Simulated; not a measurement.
# TiOF2: the cost of one run

Method: DFT PBE, scalar-relativistic, plane waves, PAW.

### Step 1. The structure to begin with

It takes space group C2/c (No. 15, monoclinic). The conventional cell has a = 7.135 Å, b = 7.201 Å, c = 5.445 Å, α = 90.00°, β = 124.90°, γ = 90.00°. Ti (site symmetry 2) is surrounded by 4 F at 1.95 to 2.20 Å. O (site symmetry 2) is surrounded by 6 F at 2.39 to 2.64 Å. F (site symmetry 1) is surrounded by 2 Ti at 1.95 to 2.20 Å.

Structure file:

```cif
data_structure
_symmetry_space_group_name_H-M 'C2/c'
_symmetry_Int_Tables_number 15
_cell_length_a 7.1349
_cell_length_b 7.2005
_cell_length_c 5.4446
_cell_angle_alpha 90.000
_cell_angle_beta 124.900
_cell_angle_gamma 90.000
_cell_volume 229.41
loop_
_atom_site_label
_atom_site_type_symbol
_atom_site_symmetry_multiplicity
_atom_site_Wyckoff_symbol
_atom_site_fract_x
_atom_site_fract_y
_atom_site_fract_z
_atom_site_occupancy
Ti1 Ti 4 e 0.50000 0.64470 0.75000 1
O1 O 4 e 0.50000 0.11660 0.75000 1
F1 F 8 f 0.72200 0.81600 0.77400 1
```

(A quick probe on a coarse mesh, which set the mesh and smearing, is not shown.)

### Step 3. A loose first relaxation

Input file input.yaml:

```yaml
crystal:
  lattice:
    - [3.5674352387, -3.6002560076, 0.0]
    - [3.5674352387, 3.6002560076, 0.0]
    - [-3.1151103424, 0.0, 4.4654023582]
  atoms:
    - { symbol: Ti, position: [0.8553, 0.1447, 0.25], spin: 1.0 }
    - { symbol: Ti, position: [0.1447, 0.8553, 0.75], spin: 1.0 }
    - { symbol: O, position: [0.3834, 0.6166, 0.25], spin: -1.52 }
    - { symbol: O, position: [0.6166, 0.3834, 0.75], spin: -1.52 }
    - { symbol: F, position: [0.906, 0.538, 0.274] }
    - { symbol: F, position: [0.462, 0.094, 0.226] }
    - { symbol: F, position: [0.094, 0.462, 0.726] }
    - { symbol: F, position: [0.538, 0.906, 0.774] }
basis:
  ecutwfc: 420
kpoints:
  mp_grid: { grid: [4, 4, 4] }
hamiltonian:
  xc: pbe
scf:
  occupations: { method: gaussian, width: 0.1 }
  lower_state_search: "off"
output:
  forces: true
  stress: true
  eigenvalues: true
  populations: true
magnetization:
  spin_polarized: true
relax:
  adjacent_minimum: "off"
  f_tol: 0.04
  max_steps: 70
  cell: { stress_tol: 0.4 }
```

Started as:

```sh
$ dft run input.yaml --threads 1 --pin off --max-ram 2560MiB --backend cpu --events-out ev --progress --plain --runs-dir out
```

Q: Estimate wall time and peak memory on 1 thread of Arm Neoverse V2, shared host.

About 7.4 min, with a peak of 0.52 GiB.
